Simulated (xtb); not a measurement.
# C3H5BSe (SMILES BC1=C[Se]C1) at GFN0-xTB

What is the vertical singlet–triplet gap of C3H5BSe at GFN0-xTB? 

The results are computed with xtb 6.7.1.

13 further runs of the same task are left out: 13 set aside as unsound or not needed.

## 1. Starting point

C3H5BSe has 10 atoms, charge 0, and is taken as a singlet. As SMILES, `BC1=C[Se]C1`. Geometry: a GFN2-xTB relaxation, a rough one for these elements and not checked as a minimum.

Bond lengths: B1–C2 1.521 Å, C2–C3 1.356 Å, C3–Se4 1.885 Å, C2–C5 1.512 Å, Se4–C5 1.992 Å, B1–H6 1.170 Å, B1–H7 1.169 Å, C3–H8 1.077 Å, C5–H9 1.088 Å, C5–H10 1.088 Å. Some angles: B1–C2–C3 130.7°, B1–C2–C5 129.1°, C3–C2–C5 100.2°, C2–C3–Se4 100.3°, C3–Se4–C5 69.2°, C2–C5–Se4 90.4°, C2–B1–H6 120.0°, C2–B1–H7 119.3°, C2–C3–H8 131.8°, Se4–C3–H8 127.9°.

## 2. Energy and forces at GFN0-xTB

mol.xyz

```xyz
10

B     -1.61466000     0.09596000    -0.32889000
C     -0.13420000    -0.13041000    -0.06542000
C      0.62835000    -1.24312000    -0.20184000
Se     2.30078000    -0.57381000     0.35184000
C      0.90687000     0.84745000     0.43111000
H     -2.08862000     1.14855000    -0.13865000
H     -2.26941000    -0.79095000    -0.71855000
H      0.39125000    -2.24037000    -0.53135000
H      1.12705000     1.67317000    -0.24255000
H      0.75260000     1.21354000     1.44430000
```

Run with:

```sh
$ xtb --gfn0 --grad -- mol.xyz | tee mol.out
```

The program printed:

```text
* xtb version 6.7.1
[...]
[WARNING] Please study the warnings concerning your input carefully
-1- prog_main_parseArguments: The use of '--gfn0' is discouraged, please use '--gfn 0' next time
########################################################################
[...]
          :  # basis functions                  36          :
[...]
          :  # electrons                        26          :
[...]
 Zeroth order Hamiltonian       ...        0 min,  0.000 sec ( 12.367%)
[...]
         ::                     SUMMARY                     ::
         :::::::::::::::::::::::::::::::::::::::::::::::::::::
         :: total energy             -13.622951806846 Eh    ::
         :: gradient norm              0.020111873470 Eh/a0 ::
         :: HOMO-LUMO gap              2.704711409189 eV    ::
         ::.................................................::
         :: H0 energy                -13.772589288016 Eh    ::
         :: repulsion energy           0.176851469600 Eh    ::
         :: electrostat energy        -0.012165309603 Eh    ::
         :: -> Gsolv                   0.000000000000 Eh    ::
         ::    -> Gsasa                0.000000000000 Eh    ::
         ::    -> Gshift               0.000000000000 Eh    ::
         :: dispersion energy         -0.002761166400 Eh    ::
         :: short-range corr.         -0.012287512428 Eh    ::
         :: add. restraining           0.000000000000 Eh    ::
         :: total charge              -0.000000000000 e     ::
         :::::::::::::::::::::::::::::::::::::::::::::::::::::
[...]
        13        2.0000           -0.3999704             -10.8837 (HOMO)
        14                         -0.3005741              -8.1790 (LUMO)
[...]
     #   Z          covCN         q      C6AA      α(0)
     1   5 B        2.783    -0.142    41.060    10.447
     2   6 C        3.279     0.032    27.500     8.427
     3   6 C        3.022    -0.092    31.896     9.235
     4  34 Se       2.353    -0.149   232.611    26.647
     5   6 C        3.926    -0.080    24.605     7.137
     6   1 H        0.939     0.080     1.979     2.199
     7   1 H        0.939     0.083     1.947     2.182
     8   1 H        0.926     0.104     1.748     2.067
     9   1 H        0.925     0.082     1.956     2.187
    10   1 H        0.925     0.082     1.957     2.187
[...]
          | TOTAL ENERGY              -13.622951806846 Eh   |
          | GRADIENT NORM               0.020111873470 Eh/α |
          | HOMO-LUMO GAP               2.704711409189 eV   |
           -------------------------------------------------
[...]
```

Standard error:

```text
normal termination of xtb
```

It took 0.039 s on 1 thread of Intel Xeon Platinum 8488C (Sapphire Rapids), shared host.

## 3. The triplet, same level

geom.xyz

```xyz
10
start
B     -1.614660     0.095960    -0.328890
C     -0.134200    -0.130410    -0.065420
C      0.628350    -1.243120    -0.201840
Se     2.300780    -0.573810     0.351840
C      0.906870     0.847450     0.431110
H     -2.088620     1.148550    -0.138650
H     -2.269410    -0.790950    -0.718550
H      0.391250    -2.240370    -0.531350
H      1.127050     1.673170    -0.242550
H      0.752600     1.213540     1.444300
```

Run with:

```sh
$ xtb geom.xyz --gfn0 --uhf 2 --grad > run.log
```

The program printed:

```text
* xtb version 6.7.1
[...]
[WARNING] Please study the warnings concerning your input carefully
-1- prog_main_parseArguments: The use of '--gfn0' is discouraged, please use '--gfn 0' next time
########################################################################
[...]
          :  # basis functions                  36          :
[...]
          :  # electrons                        26          :
[...]
 Zeroth order Hamiltonian       ...        0 min,  0.000 sec ( 11.664%)
[...]
         ::                     SUMMARY                     ::
         :::::::::::::::::::::::::::::::::::::::::::::::::::::
         :: total energy             -13.523555508824 Eh    ::
         :: gradient norm              0.106734943931 Eh/a0 ::
         :: HOMO-LUMO gap              0.600229600677 eV    ::
         ::.................................................::
         :: H0 energy                -13.673192989994 Eh    ::
         :: repulsion energy           0.176851469600 Eh    ::
         :: electrostat energy        -0.012165309603 Eh    ::
         :: -> Gsolv                   0.000000000000 Eh    ::
         ::    -> Gsasa                0.000000000000 Eh    ::
         ::    -> Gshift               0.000000000000 Eh    ::
         :: dispersion energy         -0.002761166400 Eh    ::
         :: short-range corr.         -0.012287512428 Eh    ::
         :: add. restraining           0.000000000000 Eh    ::
         :: total charge              -0.000000000000 e     ::
         :::::::::::::::::::::::::::::::::::::::::::::::::::::
[...]
        14        1.0000           -0.3005741              -8.1790 (HOMO)
        15        0.0000           -0.2785160              -7.5788 (LUMO)
[...]
     #   Z          covCN         q      C6AA      α(0)
     1   5 B        2.783    -0.142    41.060    10.447
     2   6 C        3.279     0.032    27.500     8.427
     3   6 C        3.022    -0.092    31.896     9.235
     4  34 Se       2.353    -0.149   232.611    26.647
     5   6 C        3.926    -0.080    24.605     7.137
     6   1 H        0.939     0.080     1.979     2.199
     7   1 H        0.939     0.083     1.947     2.182
     8   1 H        0.926     0.104     1.748     2.067
     9   1 H        0.925     0.082     1.956     2.187
    10   1 H        0.925     0.082     1.957     2.187
[...]
          | TOTAL ENERGY              -13.523555508824 Eh   |
          | GRADIENT NORM               0.106734943931 Eh/α |
          | HOMO-LUMO GAP               0.600229600677 eV   |
           -------------------------------------------------
[...]
```

Standard error:

```text
normal termination of xtb
```

Run time: 0.042 s. Hardware: 1 thread of Intel Xeon Platinum 8488C (Sapphire Rapids), shared host.

## 4. Summary of results

Level: GFN0-xTB.

| quantity | value |
| --- | --- |
| singlet: total energy | -13.62295 Eh |
| singlet: dipole moment | 0.51 D |
| singlet: HOMO energy | -10.88 eV |
| singlet: LUMO energy | -8.18 eV |
| singlet: HOMO–LUMO gap | 2.70 eV |
| singlet: dispersion energy | -7.25 kJ/mol |
| singlet: largest force on an atom | 0.698 eV/Å |
| singlet: mean polarisability (D4 model) | 72.7 bohr³ |
| triplet: total energy | -13.52356 Eh |
| triplet: dipole moment | 9.22 D |
| triplet: HOMO energy (partly filled) | -8.18 eV |
| triplet: LUMO energy | -7.58 eV |
| triplet: dispersion energy | -7.25 kJ/mol |
| triplet: largest force on an atom | 4.179 eV/Å |
| triplet: mean polarisability (D4 model) | 72.7 bohr³ |
| vertical energy of the triplet above the singlet | 2.705 eV |

What this shows: The method runs without spin polarisation, so open shells lack the exchange term that lowers high spin: such gaps come out too high and can have the wrong sign. The largest force (singlet) is 0.70 eV/Å: the shape isn't a stationary point for this species at this level. At this shape the triplet lies 2.70 eV (261 kJ/mol) above the singlet.
